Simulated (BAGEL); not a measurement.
# SiH4O3 (SMILES O[SiH](O)O): a chain of runs

Wanted: the energy (HF/def2-SVP), then a single-point energy (NEVPT2(2,2)/def2-SVP) of SiH4O3. 

The calculation is run with BAGEL 1.2.2.

1 further run of the same task is left out (set aside as unsound or not needed).

## (1) Starting point

The species is SiH4O3 (8 atoms), meant as a singlet with charge 0. As SMILES, `O[SiH](O)O`. The Si2–O3 distance was set to 3.119 Å, away from the relaxed value. At this shape a bond of the SMILES string is far longer than usual.

Bond lengths: O1–Si2 1.630 Å, Si2–O4 1.633 Å, O1–H5 0.959 Å, Si2–H6 1.476 Å, O3–H7 0.958 Å, O4–H8 0.958 Å. Angles: O1–Si2–O4 109.0°, O1–Si2–H6 104.5°, O4–Si2–H6 113.5°, Si2–O1–H5 117.6°, Si2–O4–H8 116.6°.

## (2) A single-point energy at HF/def2-SVP (density fitting with svp-jkfit) (run 1)

Input file calc.json:

```json
{ "bagel" : [

{
  "title" : "molecule",
  "basis" : "svp",
  "df_basis" : "svp-jkfit",
  "angstrom" : false,
  "geometry" : [
    { "atom" : "O", "xyz" : [ -2.17117060,  4.66412187, -0.30154171 ] },
    { "atom" : "Si", "xyz" : [ -2.60486274,  1.76112459,  0.63236094 ] },
    { "atom" : "O", "xyz" : [  2.20965676, -1.62724317,  0.37133118 ] },
    { "atom" : "O", "xyz" : [ -4.64425517,  0.39617541, -1.23941278 ] },
    { "atom" : "H", "xyz" : [ -1.94648216,  4.94947051, -2.07693940 ] },
    { "atom" : "H", "xyz" : [ -3.49530169,  2.00074187,  3.26437149 ] },
    { "atom" : "H", "xyz" : [  3.58084203, -1.23777061,  1.48683651 ] },
    { "atom" : "H", "xyz" : [ -4.43808605, -1.38394660, -1.50095088 ] }
  ]
},
{
  "title" : "hf"
},
{
  "title" : "print",
  "file" : "orbitals.molden",
  "orbitals" : true
}

]}
```

Command:

```sh
BAGEL_NUM_THREADS=1 BAGEL calc.json > calc.out
```

What it wrote:

```text
* using 1 threads per process

  ===============================================================
  ===============================================================

  *** Geometry ***

  { "atom" : "O", "xyz" : [     -2.171171,      4.664122,     -0.301542 ] },
  { "atom" : "Si", "xyz" : [     -2.604863,      1.761125,      0.632361 ] },
  { "atom" : "O", "xyz" : [      2.209657,     -1.627243,      0.371331 ] },
  { "atom" : "O", "xyz" : [     -4.644255,      0.396175,     -1.239413 ] },
  { "atom" : "H", "xyz" : [     -1.946482,      4.949471,     -2.076939 ] },
  { "atom" : "H", "xyz" : [     -3.495302,      2.000742,      3.264371 ] },
  { "atom" : "H", "xyz" : [      3.580842,     -1.237771,      1.486837 ] },
  { "atom" : "H", "xyz" : [     -4.438086,     -1.383947,     -1.500951 ] },

  Number of auxiliary basis functions:      431

  Since a DF basis is specified, we compute 2- and 3-index integrals:
    o Being stored without compression. Storage requirement is 0.022 GB

  Number of basis functions:       80
  Number of electrons      :       42

    * METHOD: MOLECULE                             0.17

  *** RHF ***

  === Nuclear Repulsion ===
   160.3399841211

      * DIIS with orbital gradients will be used.

  === RHF iteration (svp) ===
      0       -514.98727300          0.03051349           0.05
      1       -514.81734743          0.03426726           0.05
      2       -515.45315740          0.00773387           0.05
      3       -515.48434891          0.00155571           0.05
      4       -515.48646081          0.00042448           0.05
      5       -515.48678570          0.00023037           0.05
      6       -515.48684774          0.00009732           0.05
      7       -515.48686002          0.00003212           0.05
      8       -515.48686202          0.00001253           0.05
      9       -515.48686262          0.00000838           0.05
     10       -515.48686301          0.00000465           0.05
     11       -515.48686314          0.00000228           0.05
     12       -515.48686316          0.00000102           0.05
     13       -515.48686317          0.00000030           0.05
     14       -515.48686317          0.00000013           0.05
     15       -515.48686317          0.00000009           0.05
     16       -515.48686317          0.00000003           0.05
     17       -515.48686317          0.00000001           0.05
     18       -515.48686317          0.00000001           0.05
    * SCF iteration converged.

    * Permanent dipole moment:
           (    1.462599,    -0.902962,     0.055159) a.u.

    * METHOD: HF                                   1.02

    * METHOD: PRINT                                0.02

  ===============================================================
```

Wall time 1.4 s (1 thread of Arm Neoverse V1, shared host); peak memory 0.14 GiB.

## (3) A single-point energy at NEVPT2(2,2)/def2-SVP (density fitting with svp-jkfit) (run 2)

Input file input.json:

```json
{ "bagel": [

{
  "title": "molecule",
  "basis": "svp",
  "df_basis": "svp-jkfit",
  "angstrom": "false",
  "geometry": [
    { "atom": "O", "xyz": [ -2.17117060,  4.66412187, -0.30154171 ] },
    { "atom": "Si", "xyz": [ -2.60486274,  1.76112459,  0.63236094 ] },
    { "atom": "O", "xyz": [  2.20965676, -1.62724317,  0.37133118 ] },
    { "atom": "O", "xyz": [ -4.64425517,  0.39617541, -1.23941278 ] },
    { "atom": "H", "xyz": [ -1.94648216,  4.94947051, -2.07693940 ] },
    { "atom": "H", "xyz": [ -3.49530169,  2.00074187,  3.26437149 ] },
    { "atom": "H", "xyz": [  3.58084203, -1.23777061,  1.48683651 ] },
    { "atom": "H", "xyz": [ -4.43808605, -1.38394660, -1.50095088 ] }
  ]
},
{
  "title": "hf"
},
{
  "title": "nevpt2",
  "nstate": 1,
  "nact": 2,
  "nclosed": 20,
  "active": [21, 22],
  "maxiter": 200,
  "natocc": "true",
  "ncore": 8
},
{
  "title": "print",
  "file": "orbitals.molden",
  "orbitals": "true"
}

]}
```

Command:

```sh
BAGEL_NUM_THREADS=1 BAGEL input.json > input.out
```

What it wrote:

```text
* using 1 threads per process

  ===============================================================
  ===============================================================

  *** Geometry ***

  { "atom" : "O", "xyz" : [     -2.171171,      4.664122,     -0.301542 ] },
  { "atom" : "Si", "xyz" : [     -2.604863,      1.761125,      0.632361 ] },
  { "atom" : "O", "xyz" : [      2.209657,     -1.627243,      0.371331 ] },
  { "atom" : "O", "xyz" : [     -4.644255,      0.396175,     -1.239413 ] },
  { "atom" : "H", "xyz" : [     -1.946482,      4.949471,     -2.076939 ] },
  { "atom" : "H", "xyz" : [     -3.495302,      2.000742,      3.264371 ] },
  { "atom" : "H", "xyz" : [      3.580842,     -1.237771,      1.486837 ] },
  { "atom" : "H", "xyz" : [     -4.438086,     -1.383947,     -1.500951 ] },

  Number of auxiliary basis functions:      431

  Since a DF basis is specified, we compute 2- and 3-index integrals:
    o Being stored without compression. Storage requirement is 0.022 GB

  Number of basis functions:       80
  Number of electrons      :       42

    * METHOD: MOLECULE                             0.17

  *** RHF ***

  === Nuclear Repulsion ===
   160.3399841211

      * DIIS with orbital gradients will be used.

  === RHF iteration (svp) ===
      0       -514.98727300          0.03051349           0.05
      1       -514.81734743          0.03426726           0.05
      2       -515.45315740          0.00773387           0.05
      3       -515.48434891          0.00155571           0.05
      4       -515.48646081          0.00042448           0.05
      5       -515.48678570          0.00023037           0.05
      6       -515.48684774          0.00009732           0.05
      7       -515.48686002          0.00003212           0.05
      8       -515.48686202          0.00001253           0.05
      9       -515.48686262          0.00000838           0.05
     10       -515.48686301          0.00000465           0.05
     11       -515.48686314          0.00000228           0.05
     12       -515.48686316          0.00000102           0.05
     13       -515.48686317          0.00000030           0.05
     14       -515.48686317          0.00000013           0.05
     15       -515.48686317          0.00000009           0.05
     16       -515.48686317          0.00000003           0.05
     17       -515.48686317          0.00000001           0.05
     18       -515.48686317          0.00000001           0.05
    * SCF iteration converged.

    * Permanent dipole moment:
           (    1.462599,    -0.902962,     0.055159) a.u.

    * METHOD: HF                                   1.02

    * freezing 8 orbitals
  ---------------------------
      CASSCF calculation
  ---------------------------

    ==== Active orbitals : =====
         Orbital 21
         Orbital 22
    ============================

    * nstate   :      1
    * nclosed  :     20
    * nact     :      2
    * nvirt    :     58
  === CASSCF iteration (svp) ===

    * Using the second-order algorithm

      0  0      -515.52897555     1.31e-02      0.02

      1  0      -515.56368822     2.52e-03      0.31

      2  0      -515.56592973     1.24e-03      0.33

      3  0      -515.56634300     5.30e-04      0.34

      4  0      -515.56641453     2.13e-04      0.32

      5  0      -515.56642607     8.44e-05      0.33

      6  0      -515.56642788     3.32e-05      0.32

      7  0      -515.56642816     1.31e-05      0.33

      8  0      -515.56642820     5.12e-06      0.32

      9  0      -515.56642821     2.01e-06      0.33

     10  0      -515.56642821     7.89e-07      0.32

     11  0      -515.56642821     3.10e-07      0.32

     12  0      -515.56642821     1.22e-07      0.30

     13  0      -515.56642821     4.77e-08      0.25

     14  0      -515.56642821     1.87e-08      0.22

     15  0      -515.56642821     7.34e-09      0.23

    * Second-order optimization converged. *

     guess   0:   closed 1.                   open ..

  === FCI iteration ===

      0  0      -515.45670661     1.04e-01      0.00
      1  0      -515.54172041     4.19e-02      0.00
      2  0 *    -515.56642821     5.22e-16      0.00

     * ci vector, state   0, <S^2> = 0.0000
       2.     0.8745497842
       .2    -0.4849357432

  === DF-NEVPT2 calculation ===

    * 3-index integral transformation done
    * assembly done

      NEVPT2 correlation energy:   -0.6149253284      0.16

          (+0)     -0.5228483753
          (+0)'    -0.0178939273
          (+1)     -0.0223440266
          (+1)'    -0.0000000000
          (+2)     -0.0003637393
          (-1)     -0.0505814848
          (-1)'     0.0000000000
          (-2)     -0.0008937752

      NEVPT2 total energy:       -516.1813535400

    * METHOD: NEVPT2                               4.94

    * METHOD: PRINT                                0.02

  ===============================================================
```

Wall time 6.3 s (1 thread of Arm Neoverse V1, shared host); peak memory 0.14 GiB.

## (4) Results

| quantity | value |
| --- | --- |
| run 1, HF/def2-SVP: total energy | -515.48686 Eh |
| run 1, HF/def2-SVP: dipole moment | 4.37 D |
| run 1, HF/def2-SVP: HOMO energy | -8.63 eV |
| run 1, HF/def2-SVP: LUMO energy | 0.02 eV |
| run 1, HF/def2-SVP: HOMO–LUMO gap | 8.65 eV |
| run 2, NEVPT2(2,2)/def2-SVP: total energy | -516.18135 Eh |

What this shows: One bond (run 1, HF/def2-SVP) is far stretched, which a spin-restricted single reference describes badly; a broken-symmetry solution may lie lower.
